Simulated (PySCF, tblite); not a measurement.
**C₅H₉BF₂O₂: geometry, infrared bands and NMR shifts**

What infrared bands and NMR shifts should C₅H₉BF₂O₂ (`CCO[C@@H]1O[C@@H]1CB(F)F`) show?

Programs: tblite 0.8.0 and PySCF 2.14.0, with density-fitted response routines of our own. Each step states its level of theory. These are calculated values for one molecule in the gas phase, unless marked as measured. Atoms are numbered from 0 throughout.

### 1 Starting geometry

19 atoms, charge 0, multiplicity 1; geometry from: force field or distance geometry start.

Bonds of the start (Å): C0–C1 1.50, C1–O2 1.39, O2–C3 1.40, C3–O4 1.37, O4–C5 1.40, C5–C6 1.48, C6–B7 1.59, B7–F8 1.44, B7–F9 1.46, C5–C3 1.51, C0–H10 1.12, C0–H11 1.11, C0–H12 1.12, C1–H13 1.12, C1–H14 1.12, C3–H15 1.09, C5–H16 1.10, C6–H17 1.12, C6–H18 1.12.

### 2 Optimising the geometry with GFN2-xTB

Job settings and geometry (Å):

```
{"job": {"kind": "relax", "xc": "GFN2-xTB", "basis": "xTB"}, "charge": 0, "multiplicity": 1}
C      3.052600     0.043800    -0.124300
C      1.995000    -1.001000     0.096000
O      0.813000    -0.521400     0.639100
C      0.304300     0.409700    -0.274600
O     -0.382300     1.523700     0.123000
C     -1.181400     0.543900    -0.479800
C     -2.162900    -0.063900     0.450600
B     -3.663500     0.233900     0.014000
F     -4.029900     1.565100    -0.396500
F     -4.406700    -0.859600    -0.613400
H      3.467100    -0.063600    -1.161300
H      2.682200     1.082600    -0.049600
H      3.932500    -0.115500     0.554000
H      1.747300    -1.403900    -0.914400
H      2.422400    -1.796800     0.765000
H      0.930000     0.544800    -1.154500
H     -1.461000     0.631000    -1.536000
H     -2.017200    -1.161600     0.616800
H     -2.051400     0.418200     1.453700
```

On the command line:

```console
OMP_NUM_THREADS=1 python probes_run.py task.json out
```

The driver reads the jobs from task.json and runs them one after another.

The program printed:

```text
step      E/eV     max force
  0    -929.10001    3.667
  1    -929.78808    2.335
  2    -930.02538    2.418
  3    -930.11276    0.923
  4    -930.17740    0.576
  5    -930.20171    0.599
  6    -930.22415    0.408
  7    -930.23903    0.347
  8    -930.25814    0.429
  9    -930.27366    0.332
 10    -930.28663    0.237
 11    -930.29704    0.284
 12    -930.30648    0.274
 13    -930.31589    0.268
 14    -930.32583    0.220
 15    -930.33557    0.231
 16    -930.34416    0.256
 17    -930.35078    0.184
 18    -930.35584    0.216
 19    -930.36015    0.204
 20    -930.36441    0.178
 21    -930.36822    0.167
 22    -930.37075    0.105
 23    -930.37254    0.113
 24    -930.37468    0.131
 25    -930.37771    0.161
 26    -930.38123    0.167
 27    -930.38447    0.148
 28    -930.38753    0.163
 29    -930.39114    0.188
 30    -930.39583    0.200
 31    -930.40119    0.181
 32    -930.40610    0.169
 33    -930.41044    0.169
 34    -930.41467    0.139
 35    -930.41864    0.130
 36    -930.42191    0.140
 37    -930.42462    0.107
 38    -930.42723    0.118
 39    -930.42979    0.128
 40    -930.43171    0.183
 41    -930.43301    0.090
 42    -930.43425    0.082
 43    -930.43588    0.102
 44    -930.43720    0.100
 45    -930.43932    0.118
 46    -930.44133    0.127
 47    -930.44375    0.119
 48    -930.44663    0.162
 49    -930.45017    0.185
 50    -930.45436    0.153
 51    -930.45910    0.171
 52    -930.46433    0.229
 53    -930.46849    0.275
 54    -930.47552    0.217
 55    -930.48226    0.161
 56    -930.49130    0.280
 57    -930.49556    0.235
 58    -930.50245    0.460
 59    -930.50986    0.337
 60    -930.51862    0.237
 61    -930.52871    0.290
 62    -930.53553    0.198
 63    -930.54426    0.263
 64    -930.55727    0.222
 65    -930.56412    0.185
 66    -930.57314    0.314
 67    -930.57429    0.285
 68    -930.58252    0.194
 69    -930.58879    0.251
 70    -930.59723    0.258
 71    -930.60486    0.311
 72    -930.61256    0.226
 73    -930.61939    0.264
 74    -930.62505    0.200
 75    -930.62924    0.245
 76    -930.63412    0.137
 77    -930.64011    0.170
 78    -930.64378    0.184
 79    -930.64812    0.224
 80    -930.65168    0.140
 81    -930.65478    0.138
 82    -930.65671    0.118
 83    -930.65823    0.144
 84    -930.65990    0.095
 85    -930.66163    0.130
 86    -930.66315    0.112
 87    -930.66432    0.070
 88    -930.66519    0.059
 89    -930.66594    0.100
 90    -930.66699    0.078
 91    -930.66805    0.081
 92    -930.66889    0.066
 93    -930.66948    0.074
 94    -930.67015    0.063
 95    -930.67087    0.064
 96    -930.67167    0.069
 97    -930.67258    0.088
 98    -930.67367    0.094
 99    -930.67487    0.084
100    -930.67587    0.114
101    -930.67692    0.067
102    -930.67783    0.050
103    -930.67877    0.065
104    -930.67949    0.058
105    -930.68019    0.050
106    -930.68083    0.050
107    -930.68144    0.058
108    -930.68194    0.050
109    -930.68235    0.060
110    -930.68269    0.045
111    -930.68300    0.042
112    -930.68330    0.048
113    -930.68362    0.041
114    -930.68391    0.034
115    -930.68416    0.041
116    -930.68440    0.042
117    -930.68460    0.037
118    -930.68477    0.026
119    -930.68488    0.023
120    -930.68497    0.028
121    -930.68504    0.024
122    -930.68511    0.020
123    -930.68517    0.017
124    -930.68523    0.018
125    -930.68529    0.018
126    -930.68537    0.019
127    -930.68544    0.019
128    -930.68552    0.020
129    -930.68562    0.028
130    -930.68574    0.031
131    -930.68590    0.027
132    -930.68604    0.029
133    -930.68615    0.025
134    -930.68624    0.018
135    -930.68633    0.023
136    -930.68639    0.021
137    -930.68645    0.018
138    -930.68650    0.016
139    -930.68656    0.017
140    -930.68661    0.013
141    -930.68665    0.011
142    -930.68668    0.011
143    -930.68671    0.009
```

Relaxation path: (not every step is listed)

```csv
step,energy from step 0 (eV),largest force (eV/Å)
0,0.0000,3.6665
1,-0.6881,2.3351
2,-0.9254,2.4176
3,-1.0127,0.9233
4,-1.0774,0.5764
5,-1.1017,0.5994
6,-1.1241,0.4085
7,-1.1390,0.3465
8,-1.1581,0.4288
21,-1.2682,0.1667
34,-1.3147,0.1387
47,-1.3437,0.1186
60,-1.4186,0.2372
73,-1.5194,0.2644
86,-1.5631,0.1115
99,-1.5749,0.0842
112,-1.5833,0.0480
125,-1.5853,0.0179
138,-1.5865,0.0155
139,-1.5865,0.0168
140,-1.5866,0.0133
141,-1.5866,0.0110
142,-1.5867,0.0108
143,-1.5867,0.0095
```

Distances of close pairs at the start and the end, largest changes first:

```csv
bond,before (Å),after (Å),change (Å)
B7–F9,1.463,1.316,-0.147
B7–F8,1.440,1.317,-0.124
C3–C5,1.506,1.465,-0.040
C1–O2,1.386,1.424,+0.037
C5–C6,1.483,1.518,+0.036
C0–H12,1.122,1.087,-0.036
C0–H10,1.122,1.088,-0.034
C1–H14,1.124,1.092,-0.032
```

The final coordinates are the input of the step that follows.

### 3 Harmonic vibrations with GFN2-xTB

Job settings and geometry (Å):

```
{"job": {"kind": "ir", "xc": "GFN2-xTB", "basis": "xTB"}, "charge": 0, "multiplicity": 1}
C      2.720932     0.131738     0.627523
C      2.120867    -1.021718    -0.165742
O      0.701312    -0.957104    -0.250548
C      0.223891     0.000256    -1.104355
O      0.002296     1.295230    -0.632838
C     -1.134066     0.509368    -0.894754
C     -1.942962     0.035630     0.299690
B     -3.464845     0.443559     0.279386
F     -4.070529     0.960024    -0.769404
F     -4.255245     0.262101     1.316418
H      2.459635     1.081645     0.166984
H      2.337835     0.124663     1.644773
H      3.802992     0.034116     0.655453
H      2.541595    -1.045953    -1.181273
H      2.322877    -1.976951     0.324335
H      0.642882    -0.044145    -2.113289
H     -1.700489     0.822894    -1.767034
H     -1.858505    -1.053971     0.365549
H     -1.460279     0.407868     1.206827
```

The program printed:

```text
mode    cm-1     km/mol
  1     -33.7      2.55
  2      35.5      0.14
  3      42.0      1.84
  4      90.1      3.12
  5     105.1      1.16
  6     156.4      2.88
  7     195.8      0.89
  8     297.1      5.58
  9     309.0      1.19
 10     366.3      3.74
 11     381.0     24.62
 12     418.7      8.89
 13     468.1     34.44
 14     544.0      8.19
 15     585.0      8.28
 16     779.0     31.87
 17     794.3     86.23
 18     828.2     11.02
 19     895.3     22.97
 20     929.5     21.59
 21     935.6     18.37
 22    1030.5     59.45
 23    1031.7      8.45
 24    1073.0     26.32
 25    1091.9     20.48
 26    1114.3     51.66
 27    1131.3     34.29
 28    1142.6     86.13
 29    1176.0     61.20
 30    1205.2     55.70
 31    1258.5      2.69
 32    1279.2    294.86
 33    1279.6    260.86
 34    1303.1    183.75
 35    1324.3    131.90
 36    1337.6     39.52
 37    1404.2     12.03
 38    1419.6     10.89
 39    1456.0     66.82
 40    1461.0     10.16
 41    1479.3      2.36
 42    1494.1      5.80
 43    2878.8     54.78
 44    2921.2     61.33
 45    2944.9      3.71
 46    2972.0     24.50
 47    2986.6      2.84
 48    3009.4     30.95
 49    3044.3     25.62
 50    3047.2     21.81
 51    3050.4     20.58
```

Which atoms move in the most intense modes:

```csv
cm⁻¹,km/mol,atoms
794,86.2,"C6 34 %, H18 20 %, B7 18 %, H17 11 %"
1143,86.1,"H17 17 %, C5 14 %, C3 11 %, O4 11 %"
1279,294.9,"B7 52 %, H16 14 %, F8 13 %"
1280,260.9,"B7 32 %, H16 25 %"
1303,183.8,"H15 30 %, B7 29 %"
1324,131.9,"H15 32 %, H14 15 %"
1456,66.8,"C5 36 %, C3 27 %"
2921,61.3,H15 93 %
```

### 4 NMR shieldings: PBE0/pcSseg-1

The job, as its differences from that of step 3:

```diff
@@ -1,2 +1,2 @@
-{"job": {"kind": "ir", "xc": "GFN2-xTB", "basis": "xTB"}, "charge": 0, "multiplicity": 1}
+{"job": {"kind": "nmr", "xc": "PBE0", "basis": "pcSseg-1"}, "charge": 0, "multiplicity": 1}
 C      2.720932     0.131738     0.627523
```

With the program's defaults for keys left out, this is: GIAO PBE0/pcSseg-1 NMR shielding, non-relativistic, gas phase.

The program printed:

```text
coarse grid: 16440 points
cycle   1  E = -570.1036888795  dE =  1.505e+00  |g| = 9.441e-01  |ddm| = 3.819e+00
cycle   2  E = -569.9553111275  dE =  1.484e-01  |g| = 1.356e+00  |ddm| = 1.499e+00
cycle   3  E = -570.2568538371  dE = -3.015e-01  |g| = 1.190e-01  |ddm| = 9.497e-01
cycle   4  E = -570.2591346062  dE = -2.281e-03  |g| = 5.637e-02  |ddm| = 1.124e-01
cycle   5  E = -570.2596894654  dE = -5.549e-04  |g| = 1.551e-02  |ddm| = 4.569e-02
cycle   6  E = -570.2597284970  dE = -3.903e-05  |g| = 4.758e-03  |ddm| = 1.402e-02
cycle   7  E = -570.2597328322  dE = -4.335e-06  |g| = 7.924e-04  |ddm| = 3.835e-03
final grid: 161224 points
cycle   8  E = -570.3495438913  dE = -7.498e-05  |g| = 1.398e-02  |ddm| = 3.456e-02
cycle   9  E = -570.3495067304  dE =  3.716e-05  |g| = 2.016e-02  |ddm| = 2.120e-02
cycle  10  E = -570.3495797254  dE = -7.299e-05  |g| = 1.594e-03  |ddm| = 1.298e-02
cycle  11  E = -570.3495802127  dE = -4.873e-07  |g| = 3.294e-04  |ddm| = 1.304e-03
cycle  12  E = -570.3495802261  dE = -1.345e-08  |g| = 1.900e-04  |ddm| = 3.507e-04
cycle  13  E = -570.3495802325  dE = -6.380e-09  |g| = 3.133e-05  |ddm| = 1.650e-04
cycle  14  E = -570.3495802327  dE = -1.935e-10  |g| = 7.134e-06  |ddm| = 2.990e-05
converged SCF energy = -570.3495802327

GIAO shielding tensors (ppm)
atom      isotropic    diamagn.    paramagn.     s11        s22        s33       span
  0 C      168.292     248.946     -80.653    152.039    168.960    183.878     31.839
  1 C      115.601     242.406    -126.805     81.550     98.731    166.523     84.973
  2 O      248.240     402.282    -154.042    181.164    267.378    296.178    115.014
  3 C      107.318     247.113    -139.795     60.746     92.345    168.864    108.118
  4 O      248.386     399.613    -151.226     92.711    262.615    389.833    297.123
  5 C      139.227     256.890    -117.662     90.594    142.761    184.327     93.733
  6 C      170.703     253.555     -82.852    146.635    172.747    192.728     46.094
  7 B       71.011     192.480    -121.468     42.651     79.697     90.686     48.035
  8 F      241.773     467.917    -226.143     54.790    293.010    377.520    322.729
  9 F      237.081     464.487    -227.406     56.905    290.866    363.471    306.566
 10 H       29.956      31.303      -1.347     25.105     31.154     33.609      8.504
 11 H       30.362      30.923      -0.560     26.817     28.637     35.633      8.817
 12 H       30.892      27.450       3.441     26.780     27.657     38.237     11.457
 13 H       27.902      29.400      -1.497     22.903     27.887     32.917     10.014
 14 H       27.519      29.140      -1.621     22.296     27.103     33.159     10.863
 15 H       27.672      31.414      -3.743     21.738     26.605     34.672     12.934
 16 H       28.920      32.578      -3.658     21.327     28.579     36.855     15.528
 17 H       29.796      31.611      -1.815     24.277     30.403     34.707     10.431
 18 H       30.539      32.447      -1.908     24.940     31.121     35.557     10.617
```

It took 41 s on 1 thread of Arm Neoverse V2, shared host; peak memory 0.95 GiB.

Shifts follow as δ = σ(reference) − σ, with reference shieldings (ppm) from runs at the same level and on the same kind of geometry: 1H TMS 31.72, 13C TMS 186.9, 19F CFCl3 170.9, 17O H2O 336.1, 11B BF3·OEt2 100.1. The references are single molecules in the gas phase, so shifts against H2O, NH3, PH3, H3PO4 or CFCl3 are not on the usual liquid scales and can be off by tens of ppm. Atoms listed in one row are averaged.

```csv
atoms,environment,σ (ppm),δ (ppm),δ scaled to CDCl3
C3,epoxide ring carbon,107.3,79.6,75.8
C1,sp3 CH2 bonded to O,115.6,71.3,67.7
C5,epoxide ring carbon,139.2,47.7,44.6
C0,methyl carbon,168.3,18.6,16.3
C6,sp3 CH2 bonded to B,170.7,16.2,13.9
H14,hydrogen on an sp3 CH2 bonded to O,27.52,4.20,4.06
H15,hydrogen on an epoxide ring carbon,27.67,4.05,3.92
H13,hydrogen on an sp3 CH2 bonded to O,27.90,3.81,3.70
H16,hydrogen on an epoxide ring carbon,28.92,2.80,2.74
H17,hydrogen on an sp3 CH2 bonded to B,29.80,1.92,1.92
"H10, H11, H12",hydrogen on a methyl carbon,30.40,1.31,1.34
H18,hydrogen on an sp3 CH2 bonded to B,30.54,1.18,1.22
O2,ether oxygen,248.2,87.8,–
O4,ether oxygen,248.4,87.7,–
B7,"boron bonded to C, 2 F",71.0,29.1,–
"F8, F9",fluorine bonded to B,239.4,-68.5,–
```

The scaled column applies a straight-line fit of computed shieldings to shifts measured in CDCl3, and one for carbons that bear F (root-mean-square error 0.16 ppm for H, 1.9 ppm for C).

Charges from the same density, by scheme (e):

```csv
atoms,Mulliken,IAO,Hirshfeld,ESP fit
C0,-0.30,-0.44,-0.13,-0.23
C1,0.00,-0.05,0.01,0.38
O2,-0.49,-0.38,-0.13,-0.36
C3,0.31,0.23,0.08,-0.07
O4,-0.41,-0.42,-0.16,-0.31
C5,-0.04,0.06,0.02,0.26
C6,-0.42,-0.48,-0.15,-0.58
B7,0.77,0.74,0.33,0.83
"F8, F9",-0.28,-0.31,-0.14,-0.32
```

Mayer bond orders: C0–C1 1.06, C1–O2 0.89, O2–C3 1.01, C3–O4 0.95, O4–C5 0.91, C5–C6 0.98, C6–B7 0.98, B7–F8 1.12, B7–F9 1.13, C5–C3 1.00.

Ring of atoms C3, O4, C5: NICS(0) -44.1, NICS(1) -6.3, NICS(1)zz -17.9 ppm (means of both faces).

The two faces differ (NICS(1)zz -13.5 and -22.2 ppm).

In rings of three or four atoms NICS is ruled by the nearby σ bonds, so it says little on aromaticity.

### 5 Summary of results

| quantity | value |
| --- | --- |
| strongest single infrared mode (GFN2-xTB) | 1279 cm⁻¹, 295 km/mol |
| zero-point energy (GFN2-xTB) | 89.4 kcal/mol |
| 13C shifts against TMS (PBE0/pcSseg-1) | 79.6, 71.3, 47.7, 18.6, 16.2 ppm |
| 1H shifts against TMS (PBE0/pcSseg-1, means over atoms taken as alike) | 4.20, 4.05, 3.81, 2.80, 1.92, 1.31, 1.18 ppm |
| 17O shifts against H2O (PBE0/pcSseg-1) | 87.8, 87.7 ppm |
| 11B shifts against BF3·OEt2 (PBE0/pcSseg-1) | 29.1 ppm |
| 19F shifts against CFCl3 (PBE0/pcSseg-1, means over atoms taken as alike) | -68.5 ppm |

What this shows: The optimisation took 143 steps and gained 1.587 eV; among the close pairs (by a distance rule), B7–F9 changed most, from 1.463 to 1.316 Å. The lowest mode is imaginary (34i cm⁻¹), so the xTB geometry is not a minimum. Unscaled tight-binding wavenumbers are off by several per cent, some by more. Its intensities can rank the bands wrongly. At PBE0/pcSseg-1: The widest tensor belongs to F8, F9: span 315 ppm, with a paramagnetic part of -227 ppm.
